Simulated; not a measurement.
# YbMg2Bi2: the cost of one run

Program: an electronic-structure code. Level of theory: DFT PBEsol, scalar-relativistic, plane waves, PAW. These are calculated values, not measurements.

### 1 The system as given

Symmetry: P-3m1, No. 164, trigonal system. Conventional cell: a = 4.726 Å, b = 4.726 Å, c = 7.645 Å, α = 90.00°, β = 90.00°, γ = 120.00°. Yb (site symmetry -3m) is surrounded by 6 Bi at 3.29 Å. Around Mg (site symmetry 3m) lie 4 Bi at 2.90 to 2.98 Å. Bi (site symmetry 3m) has 4 Mg at 2.90 to 2.98 Å and 3 Yb at 3.29 Å as nearest neighbours.

As a file:

```cif
data_structure
_symmetry_space_group_name_H-M 'P 1'
_symmetry_Int_Tables_number 1
_cell_length_a 4.7258
_cell_length_b 4.7258
_cell_length_c 7.6453
_cell_angle_alpha 90.000
_cell_angle_beta 90.000
_cell_angle_gamma 120.000
_cell_volume 147.87
loop_
_atom_site_label
_atom_site_type_symbol
_atom_site_fract_x
_atom_site_fract_y
_atom_site_fract_z
_atom_site_occupancy
Yb1 Yb 0.00000 0.00000 0.00000 1
Mg1 Mg 0.66667 0.33333 0.63080 1
Mg2 Mg 0.33333 0.66667 0.36920 1
Bi1 Bi 0.66667 0.33333 0.24119 1
Bi2 Bi 0.33333 0.66667 0.75881 1
```

### 2 Full relaxation

input.yaml reads:

```yaml
crystal:
  lattice:
    - [4.7258, 0.0, 0.0]
    - [-2.3629, 4.0926628532, 0.0]
    - [0.0, 0.0, 7.6453]
  atoms:
    - { symbol: Yb, position: [0.0, 0.0, 0.0] }
    - { symbol: Mg, position: [0.6666666667, 0.3333333333, 0.6308] }
    - { symbol: Mg, position: [0.3333333333, 0.6666666667, 0.3692] }
    - { symbol: Bi, position: [0.6666666667, 0.3333333333, 0.24119] }
    - { symbol: Bi, position: [0.3333333333, 0.6666666667, 0.75881] }
basis:
  ecutwfc: 420
  ecutrho_ratio: 4
kpoints:
  mp_grid: { grid: [10, 10, 6] }
hamiltonian:
  xc: pbesol
scf:
  occupations: { method: gaussian, width: 0.05 }
output:
  forces: true
  stress: true
  eigenvalues: true
relax:
  f_tol: 0.01
  max_steps: 60
  cell: { stress_tol: 0.04 }
```

Started as:

```bash
$ dft run input.yaml --threads 4 --pin off --max-ram 10240MiB --backend cpu --events-out ev --progress --plain --runs-dir out
```

Q: Estimate wall time and peak memory on 4 threads of AMD EPYC 7B13 (Zen 3), shared host.

About 40 s, with a peak of 0.82 GiB.
